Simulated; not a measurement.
# Ba2FeWO6: one candidate structure

Aim: relax Ba2FeWO6 from this start, Sr2FeMoO6 type (I4/mmm, No. 139), and see where it ends.

Method: DFT PBE, scalar-relativistic, plane waves, PAW.

**1. The starting structure**

The structure is tetragonal, space group I4/mmm (No. 139). The conventional cell has a = 5.759 Å, b = 5.759 Å, c = 8.172 Å, α = 90.00°, β = 90.00°, γ = 90.00°. Ba (site symmetry -4m2) has 12 O at 2.88 Å as nearest neighbours. Fe (site symmetry 4/mmm) has 6 O at 1.92 to 2.02 Å as nearest neighbours. W (site symmetry 4/mmm) is surrounded by 6 O at 2.05 to 2.17 Å. O (site symmetry 4mm) has 1 Fe at 1.92 Å and 1 W at 2.17 Å as nearest neighbours. O (site symmetry m2m) is surrounded by 1 Fe at 2.02 Å and 1 W at 2.05 Å and 4 Ba at 2.88 Å.

Structure file:

```
CELL_PARAMETERS angstrom
-2.87974 2.87974 4.08622
2.87974 -2.87974 4.08622
2.87974 2.87974 -4.08622
ATOMIC_POSITIONS crystal
Ba 0.75000 0.25000 0.50000
Ba 0.25000 0.75000 0.50000
Fe 0.00000 0.00000 0.00000
W 0.50000 0.50000 0.00000
O 0.23500 0.23500 0.00000
O 0.76500 0.76500 0.00000
O 0.24800 0.24800 0.49600
O 0.24800 0.75200 0.00000
O 0.75200 0.75200 0.50400
O 0.75200 0.24800 0.00000
```

**2. Quick check of gap, pressure and forces**

File input.yaml:

```yaml
crystal:
  lattice:
    - [-2.8797381188, 2.8797381188, 4.0862217377]
    - [2.8797381188, -2.8797381188, 4.0862217377]
    - [2.8797381188, 2.8797381188, -4.0862217377]
  atoms:
    - { symbol: Ba, position: [0.75, 0.25, 0.5] }
    - { symbol: Ba, position: [0.25, 0.75, 0.5] }
    - { symbol: Fe, position: [0.0, 0.0, 0.0], spin: 4.0 }
    - { symbol: W, position: [0.5, 0.5, 0.0] }
    - { symbol: O, position: [0.235, 0.235, 0.0] }
    - { symbol: O, position: [0.765, 0.765, 0.0] }
    - { symbol: O, position: [0.248, 0.248, 0.496] }
    - { symbol: O, position: [0.248, 0.752, 0.0] }
    - { symbol: O, position: [0.752, 0.752, 0.504] }
    - { symbol: O, position: [0.752, 0.248, 0.0] }
basis:
  ecutwfc: 420
kpoints:
  mp_grid: { grid: [4, 4, 4] }
hamiltonian:
  xc: pbe
scf:
  occupations: { method: gaussian, width: 0.1 }
  lower_state_search: "off"
output:
  forces: true
  stress: true
  eigenvalues: true
  populations: true
magnetization:
  spin_polarized: true
```

Launch:

```sh
$ dft run input.yaml --threads 1 --pin off --max-ram 2560MiB --backend cpu --events-out ev --progress --plain --runs-dir out
```

What it wrote:

```text
[... 55 lines left out ...]
SCF 1 converged in 17 iterations: F = -30176.363882 eV  dr2 = 3.80e-8
SCF converged after 17 iterations
Magnetization: 3.9745 μB (44.9873 up, 41.0127 down)
Absolute magnetization: 4.8033 μB (∫|ρ↑−ρ↓|, with the PAW one-centre terms)
Spin contamination: 0.4111 ħ² per cell (⟨S²⟩ above its minimum at these occupations)
Per-site moments (μB) at R_I (Å): [(-0.0016934394775458932, 1.1889677719720158), (-0.0016934394775458812, 1.1889677719720158), (3.45711216323519, 0.7922162393965874), (-0.19644281783326034, 0.8466862018970978), (0.10161293781254505, 0.7922162393965875), (0.10161293781254518, 0.7922162393965874), (0.07835822992117628, 0.8332467383749215), (0.07835822992117603, 0.8332467383749214), (0.07835822992117628, 0.8332467383749215), (0.07835822992117611, 0.8332467383749214)]
Free energy (F): -30176.363882 eV
Harris-Foulkes:  -30176.363882 eV  (|F-HF|=2.34e-8)
Internal energy: -30176.355349 eV  (E = F + TS)
E sigma→0 (E₀):  -30176.359615 eV
Entropy (-TS):   -0.008533 eV (-0.853 meV/atom)
Fermi energy:    12.400457 eV
--- Per-component energies (eV) ---
  E_band       = -477.903388
  E_kinetic    = 2168.653511
  E_local      = -6542.600578  (includes V_loc(G=0)·N_el)
  E_nonlocal   = 626.813718
  E_hartree    = 2599.711819
  E_xc         = -1161.827259
  E_vxc        = -1224.272492  (∫ρ·V_xc dr)
  E_paw        = -21326.991771  (= ΣΔE_a)
  E_vpaw       = -705.948336  (= ΣTr[D̂ρ^β])
  E_aug_tail   = 0.015559  (compensation charges beyond the density's cutoff)
  E_ewald      = -6540.130348
  E_smearing   = -0.008533  (= −TS)
  E_closure    = 0.000000  (closes the sum)
  Σ components = -30176.363882   (vs F -30176.363882, Δ=0.00e0)
--- Forces (eV/Å), atoms counted from 1 ---
  atom   1  Ba     0.00000000     0.00000000     0.00000000
  atom   2  Ba     0.00000000    -0.00000000     0.00000000
  atom   3  Fe     0.00000000     0.00000000    -0.00000000
  atom   4  W      0.00000000     0.00000000     0.00000000
  atom   5  O      0.00000000    -0.00000000     3.89751596
  atom   6  O      0.00000000    -0.00000000    -3.89751596
  atom   7  O      2.08828698     2.08828698     0.00000000
  atom   8  O     -2.08828698     2.08828698    -0.00000000
  atom   9  O     -2.08828698    -2.08828698     0.00000000
  atom  10  O      2.08828698    -2.08828698    -0.00000000
  max |Σ_I F_I| component: 8.95e-16 eV/Å
--- Stress (GPa, compression-positive) ---
       -4.593109       0.000000       0.000000
        0.000000      -4.593109       0.000000
        0.000000       0.000000      -4.689347
  P = ⅓ Tr σ = -4.6252 GPa (-46.252 kbar)
--- Band table (eV; the first three rows and the last of 26) ---
  k-point 0 ↑: bands = ["-77.9088", "-63.9201", "-43.9336", "-43.9266", "-43.9266", "-28.0144", "-28.0144", "-27.9728", "-14.4978", "-14.2889", "-6.8817", "-6.1396", "-5.9895", "-5.9302", "-5.9302", "-5.8583", "-0.2982", "-0.2918", "-0.2918", "0.3074", "0.3262", "0.3262", "4.6632", "5.4473", "5.4694", "7.1555", "7.1638", "7.1638", "7.4969", "7.4969", "7.4986", "9.0649", "9.1069", "9.1301", "9.1301", "9.1912", "9.1912", "9.8735", "9.9240", "9.9240", "10.0909", "10.2474", "10.2474", "10.5319", "10.9028", "13.0372", "13.0372", "13.2420", "15.3609", "15.3817", "16.2947", "16.7147", "16.7147", "16.7408", "17.4092"]
  k-point 1 ↑: bands = ["-77.9088", "-63.9201", "-43.9336", "-43.9266", "-43.9266", "-28.0145", "-28.0144", "-27.9729", "-14.4517", "-14.3156", "-6.8730", "-6.3268", "-6.0365", "-5.9991", "-5.9289", "-5.9051", "-0.0270", "-0.0197", "0.1324", "0.3762", "0.3952", "0.4729", "4.9068", "5.4608", "6.0758", "6.4758", "6.6319", "7.1592", "7.1599", "7.3856", "7.3897", "8.0930", "8.1676", "8.7353", "8.8945", "9.0941", "9.4514", "9.5271", "9.5991", "9.6226", "10.1558", "10.2086", "10.2652", "10.7730", "11.5785", "12.9935", "13.2055", "13.4322", "16.1794", "16.3475", "16.3645", "17.0309", "17.7851", "17.8575", "17.9675"]
  k-point 2 ↑: bands = ["-77.9088", "-63.9201", "-43.9336", "-43.9266", "-43.9266", "-28.0146", "-28.0144", "-27.9729", "-14.4044", "-14.3420", "-6.9591", "-6.4705", "-6.0646", "-5.9958", "-5.9922", "-5.8851", "0.2615", "0.2682", "0.4476", "0.4662", "0.6199", "0.6451", "4.8596", "5.3229", "5.4624", "5.9700", "7.1089", "7.1097", "7.2163", "7.2364", "7.6881", "7.8190", "7.8303", "8.3620", "8.5688", "9.0279", "9.1561", "9.2067", "9.3715", "9.4135", "10.1747", "10.2801", "10.3710", "10.6713", "10.9824", "12.9634", "13.5142", "13.7350", "15.7420", "17.1961", "17.4195", "17.6304", "17.8654", "18.2079", "18.3267"]
  k-point 12 ↓: bands = ["-73.4786", "-64.0852", "-39.6185", "-39.6067", "-39.6067", "-28.2328", "-28.2328", "-28.2071", "-14.4069", "-14.3418", "-6.9011", "-6.0798", "-5.9645", "-5.9309", "-5.9309", "-5.6247", "0.2735", "0.2735", "0.4679", "0.4679", "0.6264", "0.6284", "5.1422", "6.0501", "6.1190", "6.1263", "7.3445", "7.3445", "7.3843", "7.3843", "8.1363", "8.3765", "8.4910", "8.4910", "8.4935", "9.3599", "9.3599", "9.6157", "9.6157", "10.1813", "11.6360", "13.2523", "13.2523", "13.3209", "13.3209", "13.6902", "13.6974", "14.1145", "15.7426", "17.2243", "17.6607", "17.8749", "18.3242", "18.3438", "18.4482"]
--- Löwdin populations: 10 sites ---
  site symbol       q [e]    m [muB]
     0     Ba      8.2527    -0.0002
     1     Ba      8.2527    -0.0002
     2     Fe     14.6735     3.6269
     3      W     12.5300    -0.3878
     4      O      6.9337     0.1502
     5      O      6.9337     0.1502
     6      O      6.9060     0.1076
     7      O      6.9060     0.1076
     8      O      6.9060     0.1076
     9      O      6.9060     0.1076
  spilling = 0.009302 (of n_electrons = 86.000000)
```

It took 23 s on 1 thread of Arm Neoverse V2, shared host; peak memory 0.52 GiB.

Per atom:

```tsv
atom	moment in the atom's sphere (μB)	Löwdin electrons
Ba1	0.00	8.25
Ba2	0.00	8.25
Fe3	3.46	14.67
W4	-0.20	12.53
O5	0.10	6.93
O6	0.10	6.93
O7	0.08	6.91
O8	0.08	6.91
O9	0.08	6.91
O10	0.08	6.91
```

The Löwdin counts miss 0.80 of the 86 electrons, which the atomic orbitals do not span, so they are no charges.

Read-out: pressure -4.6 GPa, largest force 3.90 eV/Å, gap on this mesh none (metal). With stress or forces this large, a rough relaxation on a coarse mesh goes ahead of the careful one.

[end of part 1 of 3]
